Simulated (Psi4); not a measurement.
# BCl2F (SMILES FB(Cl)Cl): HF/6-311G(d,p) (sweep point 6)

Aim: the energy change on altering one bond length of BCl2F at HF/6-311G** (sweep point 6), from 2 runs. Input form: a Python script.

The results are computed with Psi4 1.11.

## Step 1: The system as given

The species is BCl2F (4 atoms), meant as a singlet with charge 0. As SMILES, `FB(Cl)Cl`. The shape is that of a GFN2-xTB optimisation.

Bond lengths: B1–Cl2 1.712 Å, B1–Cl3 1.712 Å, B1–F4 1.323 Å. Angles: Cl2–B1–Cl3 123.6°, Cl2–B1–F4 118.2°, Cl3–B1–F4 118.2°.

## Step 2: The energy at HF/6-311G(d,p) (sweep point 6)

calc.py

```python
import psi4

psi4.set_memory(1600000000)
psi4.set_num_threads(1)
psi4.set_output_file('output.dat', False)

molecule = psi4.geometry("""
0 1
B     -0.07158283    -0.11944959    -0.00090707
Cl     3.15880950    -0.27710944     0.02598373
Cl    -1.72764431     2.65909032    -0.03210645
F     -1.35958236    -2.26253129     0.00702978
units au
symmetry c1
""")

psi4.set_options(dict(basis='6-311G**', puream=True, scf_type='pk'))

result = psi4.energy('scf', molecule=molecule)
print('E =', round(result, 9))
```

Started as:

```
python calc.py
```

output.dat:

```text
[...]
  Running in c1 symmetry.
[...]
  Nuclear repulsion =  183.247378516844009
[...]
  Multiplicity = 1
[...]
  Nalpha       = 24
  Nbeta        = 24
[...]
    Number of basis functions: 88
[...]
   @RHF iter   1: -1043.26393190847921   -3.12680e-01   3.97290e-03 DIIS/ADIIS
[...]
   @RHF iter   8: -1043.31273028341047   -3.34685e-08   4.36354e-07 DIIS
[...]
    Orbital Energies [Eh]
    ---------------------
    Doubly Occupied:
       1A   -104.863930     2A   -104.863894     3A    -26.333627
       4A    -10.593132     5A    -10.593087     6A     -8.061214
       7A     -8.061173     8A     -8.058853     9A     -8.058812
      10A     -8.058489    11A     -8.058449    12A     -7.782212
      13A     -1.652651    14A     -1.172923    15A     -1.134266
      16A     -0.814178    17A     -0.733219    18A     -0.712742
      19A     -0.671816    20A     -0.573434    21A     -0.532337
      22A     -0.518003    23A     -0.491363    24A     -0.477438
[...]
  @RHF Final Energy: -1043.31273028341047
   => Energetics <=
    Nuclear Repulsion Energy =            183.2473785168440088
    One-Electron Energy =               -1807.3776565301468509
    Two-Electron Energy =                 580.8175477298924534
    Total Energy =                      -1043.3127302834104739
[...]
 Multipole Moments:
 ------------------------------------------------------------------------------------
     Multipole            Electronic (a.u.)      Nuclear  (a.u.)        Total (a.u.)
 ------------------------------------------------------------------------------------
 L = 1.  Multiply by 2.5417464519 to convert [e a0] to [Debye]
 Dipole X            :         -0.4079464            0.4839588            0.0760125
 Dipole Y            :         -0.6801509            0.8055345            0.1253836
 Dipole Z            :          0.0003892           -0.0018725           -0.0014833
 Magnitude           :                                                    0.1466327
[...]
```

The script printed:

```text
E = -1043.312730283
```

It took 2.5 s on 1 thread of Intel Xeon Platinum 8488C (Sapphire Rapids), shared host; peak memory 0.3 GiB.

## Step 3: The distorted shape, same level

bcl2f.py

```python
import psi4

psi4.set_memory(1600000000)
psi4.set_num_threads(1)
psi4.core.set_output_file('output.dat', False)

mol = psi4.geometry("""
0 1
B      0.25960491    -0.67511600     0.00533281
Cl     3.48999723    -0.83277585     0.03222361
Cl    -1.72764431     2.65909032    -0.03210645
F     -1.02839463    -2.81819770     0.01326966
units bohr
symmetry c1
""")

psi4.set_options(dict(basis='6-311G**', puream=True, scf_type='pk'))

e, wfn = psi4.energy("scf", return_wfn=True)
print(f'scf energy: {e:.10f} Eh')
```

Started as:

```
python bcl2f.py
```

output.dat:

```text
[...]
  Running in c1 symmetry.
[...]
  Nuclear repulsion =  170.913004375378364
[...]
  Multiplicity = 1
[...]
  Nalpha       = 24
  Nbeta        = 24
[...]
    Number of basis functions: 88
[...]
   @RHF iter   1: -1043.21466603240333   -6.08229e-01   4.38797e-03 ADIIS/DIIS
[...]
   @RHF iter   8: -1043.28396934862894   -7.33116e-08   7.16635e-07 DIIS
[...]
    Orbital Energies [Eh]
    ---------------------
    Doubly Occupied:
       1A   -104.888430     2A   -104.850286     3A    -26.362397
       4A    -10.616758     5A    -10.573279     6A     -8.084827
       7A     -8.082385     8A     -8.081994     9A     -8.040893
      10A     -8.038993    11A     -8.038804    12A     -7.828328
      13A     -1.676427    14A     -1.175380    15A     -1.083997
      16A     -0.836114    17A     -0.749419    18A     -0.733038
      19A     -0.664771    20A     -0.548152    21A     -0.533659
      22A     -0.507617    23A     -0.472099    24A     -0.467447
[...]
  @RHF Final Energy: -1043.28396934862894
   => Energetics <=
    Nuclear Repulsion Energy =            170.9130043753783639
    One-Electron Energy =               -1782.5227331183855313
    Two-Electron Energy =                 568.3257593943781103
    Total Energy =                      -1043.2839693486289434
[...]
 Multipole Moments:
 ------------------------------------------------------------------------------------
     Multipole            Electronic (a.u.)      Nuclear  (a.u.)        Total (a.u.)
 ------------------------------------------------------------------------------------
 L = 1.  Multiply by 2.5417464519 to convert [e a0] to [Debye]
 Dipole X            :          0.0745898            0.4158059            0.4903957
 Dipole Y            :         -1.3351794            0.9198814           -0.4152980
 Dipole Z            :          0.0085420           -0.0031566            0.0053855
 Magnitude           :                                                    0.6426424
[...]
```

Standard output:

```text
scf energy: -1043.2839693486 Eh
```

It took 2.5 s on 1 thread of Intel Xeon Platinum 8488C (Sapphire Rapids), shared host; peak memory 0.3 GiB.

## Step 4: Results

Level: HF/6-311G** (sweep point 6).

| quantity | value |
| --- | --- |
| first shape: total energy | -1043.31273 Eh |
| first shape: dipole moment | 0.37 D |
| first shape: HOMO energy | -12.99 eV |
| first shape: LUMO energy | 2.98 eV |
| first shape: HOMO–LUMO gap | 15.97 eV |
| distorted shape: total energy | -1043.28397 Eh |
| distorted shape: dipole moment | 1.63 D |
| distorted shape: HOMO energy | -12.72 eV |
| distorted shape: LUMO energy | 2.28 eV |
| distorted shape: HOMO–LUMO gap | 15.00 eV |
| energy change with the B1–Cl3 bond stretched from 1.712 to 2.054 Å | 0.783 eV |

**Reading.** With the B1–Cl3 bond stretched from 1.712 to 2.054 Å the energy rises by 0.78 eV (75.5 kJ/mol). The first shape isn't relaxed at this level, so the change isn't measured from a minimum.
